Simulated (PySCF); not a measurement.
# C4H4N4Pt (+2): ligand-field states

What do calculations give for the ligand-field states of C4H4N4Pt (+2)?

Programs: PySCF 2.14.0, with routines of our own; each step states its level. All values are computed. Atoms count from 0.

## 1. The starting structure

13 atoms, charge 2, states of the metal's open shell are computed; geometry from: model geometry, bond lengths from ionic radii.

## 2. Ligand-field states: state-averaged CASSCF

Job settings and geometry (Å):

```
{"job": {"kind": "lf", "basis": {"metal": "x2c-TZVPall", "ligand": "x2c-SVPall"}, "nevpt": true}, "charge": 2, "metal": "Pt", "open_shell": "d8"}
Pt     0.000000     0.000000     0.000000
N      1.212435     1.212435     1.212436
C      1.876388     1.876388     1.876389
H      2.499926     2.499926     2.499927
N     -1.212435    -1.212435     1.212436
C     -1.876388    -1.876388     1.876389
H     -2.499926    -2.499926     2.499927
N     -1.212435     1.212435    -1.212436
C     -1.876388     1.876388    -1.876389
H     -2.499926     2.499926    -2.499927
N      1.212435    -1.212435    -1.212436
C      1.876388    -1.876388    -1.876389
H      2.499926    -2.499926    -2.499927
```

With the program's defaults for keys left out, this is: state-averaged CASSCF of the metal d shell, SC-NEVPT2 on the averaged canonical orbitals, state-interaction spin-orbit coupling.

Launch:

```
$ OMP_NUM_THREADS=1 python lf_run.py task.json out
```

This one command runs all jobs of the session in turn.

The program printed:

```text
basis functions 213, electrons 132, active (8e, 5o)
stage 1: DIIS on the effective Fock matrix, level shift 0.30
cycle   1  E = -18781.9719702843  dE = -1.878e+04  max|g| = 2.183e+00
cycle   2  E = -18783.3164191833  dE = -1.344e+00  max|g| = 8.694e-01
cycle   3  E = -18783.3216754167  dE = -5.256e-03  max|g| = 5.057e-01
cycle   4  E = -18783.7452260408  dE = -4.236e-01  max|g| = 1.066e-01
cycle   5  E = -18783.8323404072  dE = -8.711e-02  max|g| = 4.129e-02
cycle   6  E = -18783.8378215951  dE = -5.481e-03  max|g| = 1.777e-02
cycle   7  E = -18783.8385571351  dE = -7.355e-04  max|g| = 7.845e-03
cycle   8  E = -18783.8388453271  dE = -2.882e-04  max|g| = 2.931e-03
cycle   9  E = -18783.8388856860  dE = -4.036e-05  max|g| = 1.841e-03
cycle  10  E = -18783.8388892721  dE = -3.586e-06  max|g| = 1.029e-03
cycle  11  E = -18783.8388924504  dE = -3.178e-06  max|g| = 4.513e-04
cycle  12  E = -18783.8388932234  dE = -7.730e-07  max|g| = 2.338e-04
cycle  13  E = -18783.8388934747  dE = -2.513e-07  max|g| = 1.275e-04
cycle  14  E = -18783.8388935394  dE = -6.465e-08  max|g| = 7.303e-05
cycle  15  E = -18783.8388935649  dE = -2.553e-08  max|g| = 5.208e-05
cycle  16  E = -18783.8388935772  dE = -1.232e-08  max|g| = 3.527e-05
cycle  17  E = -18783.8388935820  dE = -4.751e-09  max|g| = 2.442e-05
cycle  18  E = -18783.8388935841  dE = -2.074e-09  max|g| = 1.807e-05
cycle  19  E = -18783.8388935853  dE = -1.201e-09  max|g| = 1.320e-05
cycle  20  E = -18783.8388935859  dE = -6.112e-10  max|g| = 1.003e-05
cycle  21  E = -18783.8388935862  dE = -2.910e-10  max|g| = 8.721e-06
converged average energy = -18783.8388935862

 mult deg   label        CASSCF/cm-1   NEVPT2/cm-1
   3   3   3T1                 0.0           0.0
   1   2   1E               9600.4        7833.7
   1   3   1T2             11449.2        9469.8
   3   3   3T2              8765.9       10377.7
   3   3   3T1             18242.1       17427.8
   1   1   1A1             21131.1       18809.1
   1   3   1T2             21319.3       20939.6
   3   1   3A2             18139.8       21450.2
   1   3   1T1             23092.4       22772.1
   1   2   1E              30978.6       32478.0
   1   1   1A1             48553.9       45703.9

spin-orbit levels / cm-1
      0.00  x1  3T1 0.97
   1651.52  x3  3T1 0.89 3T2 0.08
   3370.24  x2  3T1 0.68 3T2 0.21 1E 0.10
   5730.28  x3  3T1 0.82 3T2 0.07 1T2 0.04
   9440.14  x1  1T2 0.51 3T2 0.38 3T1 0.08
   9440.16  x2  1T2 0.51 3T2 0.38 3T1 0.08
  10959.36  x1  1E 0.63 3T1 0.20 3T2 0.12
  10959.38  x1  1E 0.63 3T1 0.20 3T2 0.12
  16426.98  x3  3T2 0.90 3T1 0.09
  18093.67  x1  3T2 1.00
  18332.25  x1  3T2 0.59 3T1 0.24 3T1 0.14
  18332.26  x1  3T2 0.59 3T1 0.24 3T1 0.14
  19038.68  x3  3T2 0.24 3A2 0.23 3T1 0.20
  21236.18  x1  3T1 0.56 1A1 0.39 1A1 0.05
  23374.08  x1  3T1 0.54 1T2 0.27 1T2 0.11
  23374.09  x2  3T1 0.54 1T2 0.27 1T2 0.11
  24341.23  x1  3T1 0.59 1E 0.25 1E 0.09
  24341.25  x1  3T1 0.59 1E 0.25 1E 0.09
  25129.87  x3  3T1 0.99
  25849.09  x3  1T2 0.51 3A2 0.20 3T1 0.15
  27888.04  x1  1A1 0.59 3T1 0.33 1A1 0.05
  29333.31  x2  1T1 0.97
  29333.33  x1  1T1 0.97
  33628.77  x3  3A2 0.50 1T2 0.30 3T2 0.12
  40794.22  x2  1E 0.88 3T1 0.06 3T2 0.05
  54780.75  x1  1A1 0.90 3T1 0.10
```

Wall time 40 s (1 thread of Arm Neoverse V1, shared host); peak memory 0.63 GiB.

Key values:

| quantity | value |
| --- | --- |
| spin-orbit constant ζ | 4027 cm⁻¹ |

Powder susceptibility:

| T (K) | χT (cm³ K/mol) | μ(eff) |
| --- | --- | --- |
| 2 | 0.005 | 0.20 |
| 5 | 0.012 | 0.31 |
| 10 | 0.024 | 0.44 |
| 20 | 0.048 | 0.62 |
| 30 | 0.072 | 0.76 |
| 50 | 0.119 | 0.98 |
| 75 | 0.179 | 1.20 |
| 100 | 0.239 | 1.38 |
| 150 | 0.358 | 1.69 |
| 200 | 0.477 | 1.95 |
| 250 | 0.596 | 2.18 |
| 300 | 0.715 | 2.39 |

## 3. Ligand-field states: state-averaged CASSCF (angle to the S4 axis at 45°)

Job settings and geometry (Å):

```
{"job": {"kind": "lf", "basis": {"metal": "x2c-TZVPall", "ligand": "x2c-SVPall"}, "nevpt": true, "reuse": true}, "charge": 2, "metal": "Pt", "open_shell": "d8"}
Pt     0.000000     0.000000     0.000000
N      1.050000     1.050000     1.484924
C      1.625000     1.625000     2.298097
H      2.165000     2.165000     3.061772
N     -1.050000    -1.050000     1.484924
C     -1.625000    -1.625000     2.298097
H     -2.165000    -2.165000     3.061772
N     -1.050000     1.050000    -1.484924
C     -1.625000     1.625000    -2.298097
H     -2.165000     2.165000    -3.061772
N      1.050000    -1.050000    -1.484924
C      1.625000    -1.625000    -2.298097
H      2.165000    -2.165000    -3.061772
```

With the program's defaults for keys left out, this is: state-averaged CASSCF of the metal d shell, SC-NEVPT2 on the averaged canonical orbitals, state-interaction spin-orbit coupling.

The program printed:

```text
basis functions 213, electrons 132, active (8e, 5o)
start from the orbitals of the previous structure
stage 1: DIIS on the effective Fock matrix, level shift 0.30
cycle   1  E = -18774.5887658834  dE = -1.877e+04  max|g| = 5.429e+01
cycle   2  E = -18782.8996378492  dE = -8.311e+00  max|g| = 8.715e-01
cycle   3  E = -18783.6943578278  dE = -7.947e-01  max|g| = 3.125e-01
cycle   4  E = -18783.8005530009  dE = -1.062e-01  max|g| = 1.030e-01
cycle   5  E = -18783.8263258573  dE = -2.577e-02  max|g| = 4.424e-02
cycle   6  E = -18783.8316453250  dE = -5.319e-03  max|g| = 2.690e-02
cycle   7  E = -18783.8331119081  dE = -1.467e-03  max|g| = 1.542e-02
cycle   8  E = -18783.8335635106  dE = -4.516e-04  max|g| = 8.242e-03
cycle   9  E = -18783.8337031603  dE = -1.396e-04  max|g| = 4.396e-03
cycle  10  E = -18783.8337505357  dE = -4.738e-05  max|g| = 2.354e-03
cycle  11  E = -18783.8337656177  dE = -1.508e-05  max|g| = 1.215e-03
cycle  12  E = -18783.8337713844  dE = -5.767e-06  max|g| = 8.430e-04
cycle  13  E = -18783.8337735563  dE = -2.172e-06  max|g| = 5.486e-04
cycle  14  E = -18783.8337744610  dE = -9.047e-07  max|g| = 3.202e-04
cycle  15  E = -18783.8337747790  dE = -3.179e-07  max|g| = 1.707e-04
cycle  16  E = -18783.8337748795  dE = -1.006e-07  max|g| = 8.760e-05
cycle  17  E = -18783.8337749045  dE = -2.501e-08  max|g| = 4.734e-05
cycle  18  E = -18783.8337749107  dE = -6.177e-09  max|g| = 2.107e-05
cycle  19  E = -18783.8337749122  dE = -1.441e-09  max|g| = 9.601e-06
converged average energy = -18783.8337749122

 mult deg   label        CASSCF/cm-1   NEVPT2/cm-1
   3   1   3A2                 0.0           0.0
   3   2   3E               5729.5        7124.1
   1   1   1B1              9158.5        7459.3
   1   1   1B2             11408.6        9372.3
   3   2   3E              10079.8       12304.8
   1   1   1A1             14718.2       13264.7
   1   2   1E              16373.9       16134.8
   3   2   3E              19635.4       19410.4
   3   1   3B2             16501.1       19733.1
   1   2   1E              22836.5       22760.4
   1   2   1E              24242.2       24494.8
   3   1   3B1             21182.5       25449.5
   3   1   3A2             26346.1       27217.0
   1   1   1A1             27176.5       27844.7
   1   1   1B2             30275.6       31632.7
   1   1   1A2             31800.5       33106.0
   1   1   1A1             33308.5       35431.4
   1   1   1B1             35570.5       37939.0
   1   1   1A1             52331.6       50351.1

spin-orbit levels / cm-1
      0.00  x1  3A2 0.80 3E 0.11 3E 0.06
    981.53  x2  3A2 0.83 3E 0.07 3E 0.06
   5651.49  x1  1B1 0.46 3E 0.40 3E 0.06
   5722.31  x1  3E 0.81 3E 0.17
   5866.96  x1  3E 0.71 3E 0.23
   7961.52  x1  1B2 0.53 3E 0.37 3E 0.05
   8992.65  x2  3E 0.77 1E 0.06 3A2 0.05
  10165.62  x1  3E 0.68 1B2 0.14 3E 0.08
  11198.01  x1  1B1 0.34 3E 0.22 3E 0.20
  12411.90  x2  3E 0.49 1E 0.31 3B2 0.06
  13191.75  x1  1A1 0.62 3E 0.16 3E 0.14
  16681.50  x1  3E 0.82 3E 0.18
  18440.63  x2  3E 0.32 1E 0.23 3E 0.15
  18534.87  x1  3E 0.51 3A2 0.15 3E 0.14
  18811.85  x1  3E 0.71 3E 0.16 3E 0.09
  19784.87  x1  3E 0.31 3E 0.27 3E 0.20
  21894.82  x2  3B2 0.38 3B1 0.21 3E 0.13
  22351.68  x1  3E 0.64 1B2 0.23 3E 0.07
  22635.49  x1  3E 0.67 1B1 0.14 3B2 0.14
  24927.89  x1  3E 1.00
  25049.62  x2  3E 0.62 1E 0.19 3B1 0.13
  25076.40  x1  3B2 0.64 3E 0.20 1B1 0.08
  25677.94  x1  3E 0.67 1A1 0.19 1A1 0.06
  26715.23  x1  3A2 0.53 1A1 0.35 1A1 0.07
  27326.34  x2  1E 0.73 3B2 0.14 1E 0.07
  28735.85  x2  1E 0.87 3B2 0.07 3A2 0.03
  29230.80  x1  3B1 0.59 1B2 0.23 3E 0.13
  31704.47  x2  3A2 0.88 3B1 0.04 1E 0.03
  35016.97  x2  3B1 0.53 3B2 0.15 1E 0.11
  35322.09  x1  1A1 0.57 3A2 0.26 1A1 0.10
```

Wall time 28 s (1 thread of Arm Neoverse V1, shared host); peak memory 0.62 GiB.

Key values:

| quantity | value |
| --- | --- |
| spin-orbit constant ζ | 4038 cm⁻¹ |

Powder susceptibility:

| T (K) | χT (cm³ K/mol) | μ(eff) |
| --- | --- | --- |
| 2 | 0.006 | 0.23 |
| 20 | 0.064 | 0.72 |
| 100 | 0.320 | 1.60 |
| 300 | 0.943 | 2.75 |

## 4. Ligand-field states: state-averaged CASSCF (angle to the S4 axis at 50°)

Job settings and geometry (Å):

```
{"job": {"kind": "lf", "basis": {"metal": "x2c-TZVPall", "ligand": "x2c-SVPall"}, "nevpt": true, "reuse": true}, "charge": 2, "metal": "Pt", "open_shell": "d8"}
Pt     0.000000     0.000000     0.000000
N      1.137518     1.137518     1.349854
C      1.760444     1.760444     2.089060
H      2.345454     2.345454     2.783270
N     -1.137518    -1.137518     1.349854
C     -1.760444    -1.760444     2.089060
H     -2.345454    -2.345454     2.783270
N     -1.137518     1.137518    -1.349854
C     -1.760444     1.760444    -2.089060
H     -2.345454     2.345454    -2.783270
N      1.137518    -1.137518    -1.349854
C      1.760444    -1.760444    -2.089060
H      2.345454    -2.345454    -2.783270
```

Level: state-averaged CASSCF of the metal d shell, SC-NEVPT2 on the averaged canonical orbitals, state-interaction spin-orbit coupling.

The program printed:

```text
basis functions 213, electrons 132, active (8e, 5o)
start from the orbitals of the previous structure
stage 1: DIIS on the effective Fock matrix, level shift 0.30
cycle   1  E = -18779.9633693275  dE = -1.878e+04  max|g| = 2.849e+01
cycle   2  E = -18783.4609844388  dE = -3.498e+00  max|g| = 5.858e-01
cycle   3  E = -18783.7855738087  dE = -3.246e-01  max|g| = 2.119e-01
cycle   4  E = -18783.8293918400  dE = -4.382e-02  max|g| = 6.564e-02
cycle   5  E = -18783.8360655998  dE = -6.674e-03  max|g| = 2.675e-02
cycle   6  E = -18783.8374251179  dE = -1.360e-03  max|g| = 1.165e-02
cycle   7  E = -18783.8377327480  dE = -3.076e-04  max|g| = 6.730e-03
cycle   8  E = -18783.8378214887  dE = -8.874e-05  max|g| = 3.578e-03
cycle   9  E = -18783.8378443070  dE = -2.282e-05  max|g| = 1.819e-03
cycle  10  E = -18783.8378498467  dE = -5.540e-06  max|g| = 8.819e-04
cycle  11  E = -18783.8378518036  dE = -1.957e-06  max|g| = 4.491e-04
cycle  12  E = -18783.8378523040  dE = -5.004e-07  max|g| = 2.374e-04
cycle  13  E = -18783.8378524614  dE = -1.574e-07  max|g| = 1.427e-04
cycle  14  E = -18783.8378525310  dE = -6.965e-08  max|g| = 9.081e-05
cycle  15  E = -18783.8378525553  dE = -2.427e-08  max|g| = 5.416e-05
cycle  16  E = -18783.8378525634  dE = -8.120e-09  max|g| = 3.075e-05
cycle  17  E = -18783.8378525660  dE = -2.539e-09  max|g| = 1.438e-05
cycle  18  E = -18783.8378525666  dE = -6.003e-10  max|g| = 7.013e-06
converged average energy = -18783.8378525666

 mult deg   label        CASSCF/cm-1   NEVPT2/cm-1
   3   1   3A2                 0.0           0.0
   3   2   3E               3178.5        3888.5
   1   1   1B1              9306.7        7580.6
   1   1   1B2             11489.4        9447.0
   3   2   3E               9599.8       11523.7
   1   1   1A1             13186.9       11846.0
   1   2   1E              14406.5       13260.6
   3   1   3B2             13221.1       15627.7
   3   2   3E              19146.3       18609.9
   1   2   1E              22138.0       21940.5
   3   1   3A2             22703.2       22750.6
   1   1   1A1             24121.3       22852.5
   1   2   1E              23821.8       23792.7
   3   1   3B1             20087.5       23868.7
   1   1   1B2             26236.0       26752.2
   1   1   1A2             27903.0       28403.4
   1   1   1A1             32291.7       34252.7
   1   1   1B1             33678.5       35601.9
   1   1   1A1             50675.9       48272.9

spin-orbit levels / cm-1
      0.00  x1  3A2 0.69 3E 0.25 3E 0.03
   1160.67  x2  3A2 0.75 3E 0.15 3E 0.06
   3448.07  x1  3E 0.86 3E 0.12
   3919.14  x1  3E 0.61 3E 0.22 3A2 0.13
   4573.99  x1  3E 0.56 1B1 0.26 3B2 0.08
   6682.52  x2  3E 0.70 3A2 0.12 3B2 0.05
   7633.89  x1  3E 0.68 3E 0.25 3B1 0.03
   8340.30  x1  1B2 0.61 3E 0.19 3E 0.09
  10312.93  x1  1B1 0.52 3E 0.17 3E 0.11
  10888.30  x2  1E 0.43 3E 0.34 3B2 0.11
  12451.37  x1  1A1 0.63 3E 0.14 3E 0.13
  16129.36  x1  3E 0.87 3E 0.13
  17362.74  x2  3E 0.46 3B2 0.27 1E 0.10
  17987.10  x1  3E 0.80 3E 0.11 3E 0.06
  17991.61  x1  3E 0.56 3A2 0.15 3E 0.11
  19053.58  x1  3E 0.31 3E 0.20 3E 0.19
  20174.99  x2  3B2 0.30 3B1 0.23 3E 0.15
  21062.38  x1  3B2 0.66 3E 0.23 3E 0.09
  22374.33  x1  3E 0.62 1B2 0.24 3E 0.06
  22979.37  x1  3A2 0.33 1A1 0.32 3E 0.28
  23497.91  x1  3E 0.48 1B1 0.20 3E 0.12
  24260.83  x2  3E 0.64 1E 0.23 3B1 0.09
  24615.23  x1  3E 1.00
  25499.10  x1  3E 0.40 1A1 0.26 3A2 0.15
  25904.43  x2  1E 0.68 3B2 0.13 3E 0.05
  27525.25  x1  3B1 0.43 1B2 0.37 3E 0.13
  27744.93  x2  3A2 0.72 1E 0.17 3E 0.03
  28801.50  x2  1E 0.78 3A2 0.17
  30475.98  x1  1A1 0.56 3A2 0.30 1A1 0.04
  33110.95  x1  1A2 0.98
```

Run time: 28 s. Hardware: 1 thread of Arm Neoverse V1, shared host; peak memory 0.63 GiB.

From this job:

| quantity | value |
| --- | --- |
| spin-orbit constant ζ | 4030 cm⁻¹ |

Powder susceptibility:

| T (K) | χT (cm³ K/mol) | μ(eff) |
| --- | --- | --- |
| 2 | 0.006 | 0.21 |
| 20 | 0.058 | 0.68 |
| 100 | 0.289 | 1.52 |
| 300 | 0.861 | 2.62 |

## 5. Ligand-field states: state-averaged CASSCF (angle to the S4 axis at 60°)

Job settings and geometry (Å):

```
{"job": {"kind": "lf", "basis": {"metal": "x2c-TZVPall", "ligand": "x2c-SVPall"}, "nevpt": true, "reuse": true}, "charge": 2, "metal": "Pt", "open_shell": "d8"}
Pt     0.000000     0.000000     0.000000
N      1.285982     1.285982     1.050000
C      1.990210     1.990210     1.625000
H      2.651573     2.651573     2.165000
N     -1.285982    -1.285982     1.050000
C     -1.990210    -1.990210     1.625000
H     -2.651573    -2.651573     2.165000
N     -1.285982     1.285982    -1.050000
C     -1.990210     1.990210    -1.625000
H     -2.651573     2.651573    -2.165000
N      1.285982    -1.285982    -1.050000
C      1.990210    -1.990210    -1.625000
H      2.651573    -2.651573    -2.165000
```

Level: state-averaged CASSCF of the metal d shell, SC-NEVPT2 on the averaged canonical orbitals, state-interaction spin-orbit coupling.

The program printed:

```text
basis functions 213, electrons 132, active (8e, 5o)
start from the orbitals of the previous structure
stage 1: DIIS on the effective Fock matrix, level shift 0.30
cycle   1  E = -18774.5837136711  dE = -1.877e+04  max|g| = 4.996e+01
cycle   2  E = -18782.8477391904  dE = -8.264e+00  max|g| = 8.187e-01
cycle   3  E = -18783.6789187870  dE = -8.312e-01  max|g| = 3.192e-01
cycle   4  E = -18783.7989051105  dE = -1.200e-01  max|g| = 9.926e-02
cycle   5  E = -18783.8292390612  dE = -3.033e-02  max|g| = 4.539e-02
cycle   6  E = -18783.8353067761  dE = -6.068e-03  max|g| = 2.794e-02
cycle   7  E = -18783.8368852547  dE = -1.578e-03  max|g| = 1.602e-02
cycle   8  E = -18783.8374142405  dE = -5.290e-04  max|g| = 8.472e-03
cycle   9  E = -18783.8375571696  dE = -1.429e-04  max|g| = 4.542e-03
cycle  10  E = -18783.8376352510  dE = -7.808e-05  max|g| = 2.518e-03
cycle  11  E = -18783.8376524537  dE = -1.720e-05  max|g| = 1.620e-03
cycle  12  E = -18783.8376596216  dE = -7.168e-06  max|g| = 9.720e-04
cycle  13  E = -18783.8376621681  dE = -2.547e-06  max|g| = 6.610e-04
cycle  14  E = -18783.8376634829  dE = -1.315e-06  max|g| = 3.871e-04
cycle  15  E = -18783.8376639679  dE = -4.850e-07  max|g| = 2.083e-04
cycle  16  E = -18783.8376641045  dE = -1.366e-07  max|g| = 1.028e-04
cycle  17  E = -18783.8376641396  dE = -3.504e-08  max|g| = 5.557e-05
cycle  18  E = -18783.8376641514  dE = -1.186e-08  max|g| = 3.771e-05
cycle  19  E = -18783.8376641561  dE = -4.733e-09  max|g| = 1.889e-05
cycle  20  E = -18783.8376641572  dE = -1.070e-09  max|g| = 1.138e-05
cycle  21  E = -18783.8376641574  dE = -1.928e-10  max|g| = 1.025e-05
cycle  22  E = -18783.8376641576  dE = -1.601e-10  max|g| = 7.484e-06
converged average energy = -18783.8376641576

 mult deg   label        CASSCF/cm-1   NEVPT2/cm-1
   3   2   3E                  0.0           0.0
   1   1   1A1              6531.9        4136.0
   3   1   3A2              4098.6        4927.4
   3   1   3B2              6762.7        8286.7
   1   2   1E              11449.4        9436.6
   1   1   1B1             14369.4       13400.9
   1   1   1B2             14482.1       13766.3
   3   2   3E              11761.6       13827.6
   3   1   3A2             16808.8       15770.7
   1   1   1B2             20236.5       19280.7
   1   1   1A2             20953.5       20474.4
   3   2   3E              21106.5       20818.1
   1   1   1A1             23613.0       22044.1
   3   1   3B1             19378.1       22953.2
   1   2   1E              24480.1       24634.4
   1   2   1E              26238.8       26400.3
   1   1   1B1             31487.3       33286.2
   1   1   1A1             33034.2       34733.8
   1   1   1A1             50009.5       47387.3

spin-orbit levels / cm-1
      0.00  x1  3E 0.86 3A2 0.07 1A1 0.05
   1136.35  x1  3E 0.92 3E 0.06
   2018.12  x2  3E 0.75 3A2 0.12 3B2 0.10
   2854.15  x1  3E 0.69 3B2 0.22 3E 0.05
   4611.67  x1  3A2 0.44 1A1 0.44 3E 0.07
   4970.16  x1  3E 0.83 1B2 0.08 3E 0.04
   8469.02  x2  3A2 0.57 3E 0.16 3B2 0.13
   8696.22  x2  1E 0.49 3B2 0.19 3A2 0.13
   9610.18  x1  1A1 0.33 3E 0.24 3A2 0.24
  12728.02  x1  3E 0.45 1B2 0.40 3E 0.08
  13733.72  x1  1B1 0.48 3B2 0.31 3E 0.13
  15921.02  x2  3B2 0.48 3E 0.20 1E 0.13
  16741.96  x1  3B2 0.44 3E 0.20 3E 0.18
  18690.65  x1  3E 0.89 3E 0.07 1A2 0.03
  19615.91  x2  3E 0.32 3A2 0.32 3B1 0.14
  19803.01  x1  3B1 0.28 1B2 0.22 3E 0.14
  20482.58  x1  3E 0.89 3E 0.05 3E 0.04
  20542.13  x1  3E 0.42 3A2 0.40 3A2 0.09
  22110.82  x1  3A2 0.35 3E 0.20 1A1 0.15
  22393.66  x2  3A2 0.46 1E 0.27 3E 0.12
  23253.15  x1  3E 0.58 1A1 0.33 1A1 0.05
  25658.63  x1  1B2 0.62 3E 0.21 3E 0.17
  26337.43  x1  1A2 0.89 3E 0.05 3E 0.05
  26391.91  x2  3E 0.55 1E 0.19 3A2 0.10
  26669.16  x1  3E 0.58 1B2 0.18 1B2 0.15
  27662.65  x2  3E 0.34 1E 0.28 3B1 0.27
  27744.68  x1  3E 0.54 1B1 0.32 1B1 0.10
  27799.07  x1  3E 0.94 1A2 0.06
  30185.80  x1  1A1 0.63 3E 0.26 1A1 0.04
  32121.95  x2  1E 0.95
```

Run time: 31 s. Hardware: 1 thread of Arm Neoverse V1, shared host; peak memory 0.62 GiB.

Warnings kept with the result: strongly covalent, metal-shell active space is small for this complex.

Key values:

| quantity | value |
| --- | --- |
| spin-orbit constant ζ | 4032 cm⁻¹ |

Powder susceptibility:

| T (K) | χT (cm³ K/mol) | μ(eff) |
| --- | --- | --- |
| 2 | 0.005 | 0.20 |
| 20 | 0.051 | 0.64 |
| 100 | 0.253 | 1.42 |
| 300 | 0.755 | 2.46 |

(Part 1 of 2 ends here.)
